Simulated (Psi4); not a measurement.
# VF5 (SMILES [F][V]([F])([F])([F])[F]): HF/6-31G(d) (spherical functions)

Aim: the energy change on altering one bond length of VF5 at HF/6-31G* (spherical functions), from 2 runs. 

The results are computed with Psi4 1.11.

7 further runs of the same task are left out: 7 that didn't finish.

### 1 The system as given

VF5: 6 atoms, total charge 0, spin state singlet. As SMILES, `[F][V]([F])([F])([F])[F]`. The coordinates come from a PBE0-D4/def2-TZVP relaxation.

Bond lengths: F1–V2 1.734 Å, V2–F3 1.695 Å, V2–F4 1.695 Å, V2–F5 1.734 Å, V2–F6 1.695 Å. Angles: F1–V2–F3 90.0°, F1–V2–F4 90.0°, F1–V2–F5 180.0°, F1–V2–F6 90.0°, F3–V2–F4 120.0°, F3–V2–F5 90.0°, F3–V2–F6 120.0°, F4–V2–F5 90.0°, F4–V2–F6 120.0°, F5–V2–F6 90.0°.

### 2 Energy and gradient at HF/6-31G(d) (spherical functions)

Contents of f5v.in:

```
memory 2200 mb

molecule {
  0 1
  F     -0.651080    -1.248720     1.012120
  V     -0.000010     0.000020     0.000010
  F      1.531430    -0.721120     0.095680
  F     -1.071000    -0.444330    -1.236940
  F      0.651240     1.248360    -1.012470
  F     -0.460570     1.165790     1.141590
  symmetry c1
  no_reorient
  no_com
}

set {
  basis         6-31G*
  puream        true
  e_convergence 1e-09
  d_convergence 1e-08
  scf_type      pk
}

E, wfn = gradient('hf', return_wfn=True)
oeprop(wfn, 'DIPOLE', 'WIBERG_LOWDIN_INDICES', 'MULLIKEN_CHARGES')
print_variables()
```

Started as:

```
$ psi4 -i f5v.in -o f5v.out -n 1
```

f5v.out:

```text
[...]
  Running in c1 symmetry.
[...]
  Nuclear repulsion =  482.341107113990120
[...]
  Multiplicity = 1
[...]
  Nalpha       = 34
  Nbeta        = 34
[...]
    Number of basis functions: 104
[...]
   @RHF iter   1: -1439.45916787645433   -2.03573e+00   1.08017e-02 DIIS/ADIIS
[...]
   @RHF iter  14: -1440.00085693420715   -2.27374e-12   5.04993e-09 DIIS
[...]
    Orbital Energies [Eh]
    ---------------------
    Doubly Occupied:
       1A   -202.082297     2A    -26.379230     3A    -26.379178
       4A    -26.379169     5A    -26.331702     6A    -26.331697
       7A    -24.491543     8A    -20.640618     9A    -20.639736
      10A    -20.639735    11A     -3.615287    12A     -2.441694
      13A     -2.441693    14A     -2.437175    15A     -1.645589
      16A     -1.625773    17A     -1.625732    18A     -1.605189
      19A     -1.576132    20A     -0.794427    21A     -0.782765
      22A     -0.782746    23A     -0.774754    24A     -0.774748
      25A     -0.738341    26A     -0.726080    27A     -0.716411
      28A     -0.716406    29A     -0.701354    30A     -0.658364
      31A     -0.658360    32A     -0.649098    33A     -0.649068
      34A     -0.648447
[...]
  @RHF Final Energy: -1440.00085693420715
   => Energetics <=
    Nuclear Repulsion Energy =            482.3411071139901196
    One-Electron Energy =               -2944.5228507357192029
    Two-Electron Energy =                1022.1808866875218200
    Total Energy =                      -1440.0008569342071496
[...]
  -Total Gradient:
     Atom            X                  Y                   Z
    ------   -----------------  -----------------  -----------------
       1       -0.011952563057    -0.022933547791     0.018580311918
       2       -0.000001159162     0.000003403190    -0.000001694402
       3        0.032026671291    -0.015077660977     0.002005365651
       4       -0.022401519513    -0.009290380131    -0.025866449070
       5        0.011960308285     0.022916794803    -0.018593607625
       6       -0.009631737844     0.024381390908     0.023876073529
[...]
 Multipole Moments:
 ------------------------------------------------------------------------------------
     Multipole            Electronic (a.u.)      Nuclear  (a.u.)        Total (a.u.)
 ------------------------------------------------------------------------------------
 L = 1.  Multiply by 2.5417464519 to convert [e a0] to [Debye]
 Dipole X            :          0.0000001           -0.0000945           -0.0000944
 Dipole Y            :         -0.0003048            0.0005291            0.0002243
 Dipole Z            :          0.0000823            0.0000945            0.0001768
 Magnitude           :                                                    0.0003008
[...]
  Mulliken Charges: (a.u.)
   Center  Symbol    Alpha    Beta     Spin     Total
       1     F     4.75791  4.75791  0.00000 -0.51582
       2     V    10.30173 10.30173  0.00000  2.39654
       3     F     4.72749  4.72749  0.00000 -0.45497
       4     F     4.72749  4.72749  0.00000 -0.45497
       5     F     4.75791  4.75791  0.00000 -0.51582
       6     F     4.72747  4.72747  0.00000 -0.45495
   Total alpha = 34.00000, Total beta = 34.00000, Total charge = -0.00000
  Wiberg Bond Indices using Orthogonal Lowdin Orbitals:
[...]
```

Wall time 18 s (1 thread of AMD EPYC 7R43 (Zen 3), shared host); peak memory 0.43 GiB.

### 3 The distorted shape, same level

Contents of f5v.xyz:

```xyz
6
F5V
F     -1.110542    -1.032364     0.983417
V     -0.459472     0.216376    -0.028693
F      1.531430    -0.721120     0.095680
F     -1.530462    -0.227974    -1.265643
F      0.191778     1.464716    -1.041173
F     -0.920032     1.382146     1.112887
```

Contents of run.py:

```python
import psi4

psi4.set_memory(2200000000)
psi4.set_num_threads(1)
psi4.core.set_output_file('output.dat', False)

with open('f5v.xyz') as f:
    atoms = ''.join(f.readlines()[2:])
molecule = psi4.geometry('0 1\n' + atoms + 'symmetry c1\nno_reorient\nno_com')

psi4.set_options({
    'puream': True,
    'e_convergence': 1e-09,
    'd_convergence': 1e-08,
    'scf_type': 'pk',
})

energy_value = psi4.gradient('hf/6-31G*')
print('gradient / Eh bohr^-1')
print(energy_value.np.round(6))
```

Started as:

```
$ python run.py
```

output.dat:

```text
[...]
  Running in c1 symmetry.
[...]
  Nuclear repulsion =  458.770774244144718
[...]
  Multiplicity = 1
[...]
  Nalpha       = 34
  Nbeta        = 34
[...]
    Number of basis functions: 104
[...]
   @RHF iter   1: -1439.25026802086859   -2.06464e+00   1.12213e-02 ADIIS/DIIS
[...]
   @RHF iter  18: -1439.90620277794869   -1.13687e-12   5.12528e-09 DIIS
[...]
    Orbital Energies [Eh]
    ---------------------
    Doubly Occupied:
       1A   -202.125388     2A    -26.411359     3A    -26.411309
       4A    -26.364158     5A    -26.364152     6A    -26.278386
       7A    -24.528413     8A    -20.678353     9A    -20.678011
      10A    -20.676615    11A     -3.643211    12A     -2.472005
      13A     -2.467355    14A     -2.454949    15A     -1.666153
      16A     -1.652798    17A     -1.631845    18A     -1.602264
      19A     -1.496272    20A     -0.819296    21A     -0.801989
      22A     -0.789817    23A     -0.786159    24A     -0.776174
      25A     -0.748828    26A     -0.733629    27A     -0.707096
      28A     -0.688977    29A     -0.686881    30A     -0.676206
      31A     -0.674359    32A     -0.602714    33A     -0.600257
      34A     -0.572661
[...]
  @RHF Final Energy: -1439.90620277794869
   => Energetics <=
    Nuclear Repulsion Energy =            458.7707742441447181
    One-Electron Energy =               -2896.8178770011450069
    Two-Electron Energy =                 998.1408999790513690
    Total Energy =                      -1439.9062027779486925
[...]
 Multipole Moments:
 ------------------------------------------------------------------------------------
     Multipole            Electronic (a.u.)      Nuclear  (a.u.)        Total (a.u.)
 ------------------------------------------------------------------------------------
 L = 1.  Multiply by 2.5417464519 to convert [e a0] to [Debye]
 Dipole X            :         50.3874849          -51.2272778           -0.8397929
 Dipole Y            :        -23.7272771           24.1228907            0.3956136
 Dipole Z            :          3.1478160           -3.2001132           -0.0522972
 Magnitude           :                                                    0.9297835
[...]
  -Total Gradient:
     Atom            X                  Y                   Z
    ------   -----------------  -----------------  -----------------
       1       -0.027142336586    -0.030373593151     0.027509756850
       2       -0.044660075771     0.021037281235    -0.002786322250
       3        0.102022464393    -0.048039423223     0.006376096708
       4       -0.028426442399    -0.014032833960    -0.035591090969
       5        0.008989804148     0.038905986400    -0.028660206929
       6       -0.010783413762     0.032502582693     0.033151766590
[...]
```

The script printed:

```text
gradient / Eh bohr^-1
[[-0.027142 -0.030374  0.02751 ]
 [-0.04466   0.021037 -0.002786]
 [ 0.102022 -0.048039  0.006376]
 [-0.028426 -0.014033 -0.035591]
 [ 0.00899   0.038906 -0.02866 ]
 [-0.010783  0.032503  0.033152]]
```

It took 19 s on 1 thread of AMD EPYC 7R43 (Zen 3), shared host; peak memory 0.43 GiB.

### 4 What came out

At HF/6-31G* (spherical functions):

| quantity | value |
| --- | --- |
| first shape: total energy | -1440.00086 Eh |
| first shape: dipole moment | 0.00 D |
| first shape: HOMO energy | -17.65 eV |
| first shape: LUMO energy | -2.21 eV |
| first shape: HOMO–LUMO gap | 15.43 eV |
| first shape: largest force on an atom | 1.823 eV/Å |
| distorted shape: total energy | -1439.90620 Eh |
| distorted shape: dipole moment | 2.36 D |
| distorted shape: HOMO energy | -15.58 eV |
| distorted shape: LUMO energy | -3.77 eV |
| distorted shape: HOMO–LUMO gap | 11.81 eV |
| distorted shape: largest force on an atom | 5.808 eV/Å |
| energy change with the V2–F3 bond stretched from 1.695 to 2.204 Å | 2.576 eV |

With the V2–F3 bond stretched from 1.695 to 2.204 Å the energy rises by 2.58 eV (59 kcal/mol). The first shape isn't relaxed at this level, so the change isn't measured from a minimum. The largest force (first shape) is 1.82 eV/Å: the shape isn't a stationary point for this species at this level.
